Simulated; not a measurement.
# H5O2PSi: the cost of one run

All numbers are computed with an electronic-structure code through its Python package. Level of theory: CAM-B3LYP/cc-pVTZ.

## Step 1: Starting point

Bond lengths: O1–Si2 1.649 Å, Si2–O3 1.647 Å, Si2–P4 2.195 Å, O1–H5 0.969 Å, Si2–H6 1.475 Å, O3–H7 0.969 Å, P4–H8 1.414 Å, P4–H9 1.413 Å. Angles: O1–Si2–O3 108.6°, O1–Si2–P4 107.3°, O1–Si2–H6 110.3°, O3–Si2–P4 108.3°, O3–Si2–H6 111.4°, P4–Si2–H6 110.9°, Si2–O1–H5 115.6°, Si2–O3–H7 114.4°, Si2–P4–H8 97.2°, Si2–P4–H9 97.6°, H8–P4–H9 94.9°.

The script holds or builds the structure itself.

## Step 2: The script

tae_h5o2psi.py

```python
'''Energy to split H5O2PSi into its atoms.'''

from collections import Counter

import dft
from ase import Atoms

BASIS_SET = 'cc-pVTZ'
XC = 'cam_b3lyp'


def energy_of(molecule, charge=0, unpaired=0):
    calc = (
        molecule.calculation()
        .basis(gaussian=BASIS_SET)
        .functional(XC)
    )
    if charge:
        calc = calc.charge(charge)
    if unpaired:
        calc = calc.spin('collinear', total=unpaired)
    return calc.run().report['free_energy_ev']


def main() -> None:
    atoms = Atoms(['O', 'Si', 'O', 'P', 'H', 'H', 'H', 'H', 'H'], positions=[
        (-1.5737, -0.7394, -0.3691),
        (-0.4022, 0.2307, 0.2681),
        (-0.664, 1.7741, -0.2437),
        (1.5194, -0.449, -0.5455),
        (-1.4397, -1.692, -0.2496),
        (-0.4095, 0.1437, 1.7402),
        (-1.089, 1.8405, -1.1123),
        (2.3437, 0.4361, 0.1867),
        (1.715, -1.5447, 0.3253),
    ])
    molecule = dft.Crystal.molecule_from_ase(atoms)

    # Hund ground states
    unpaired = {'O': 2, 'Si': 2, 'P': 3, 'H': 1}
    counts = Counter(site.symbol for site in molecule.cartesian_sites)
    atom_energy = {s: energy_of(dft.Crystal.molecule().atom(s, (0, 0, 0)), 0, unpaired[s]) for s in counts}
    whole = energy_of(molecule, 0, 0)
    for s, e in atom_energy.items():
        print(f'{s:2s} x{counts[s]}  {e:14.5f} eV')
    print(f'H5O2PSi: {whole:.5f} eV')
    split = sum(counts[s] * e for s, e in atom_energy.items()) - whole
    print(f'atomisation energy (no zero-point term): {96.485332 * split:.1f} kJ/mol, {split / sum(counts.values()):.3f} eV an atom')


if __name__ == '__main__':
    main()
```

## Step 3: The input behind the calls

The engine receives this input (first run):

```yaml
crystal:
  periodic: [false, false, false]
  atoms:
    - { symbol: O, position_ang: [0.0, 0.0, 0.0] }
basis:
  gaussian:
    orbitals: cc-pVTZ
hamiltonian:
  xc: cam_b3lyp
magnetization:
  spin_polarized: true
  initial_magnetization: 2.0
```

## Step 4: The run

Command:

```console
> python tae_h5o2psi.py
```

Q: Estimate wall time and peak memory on 1 thread of Arm Neoverse V1, shared host.

About 8.8 s, with a peak of 0.46 GiB.
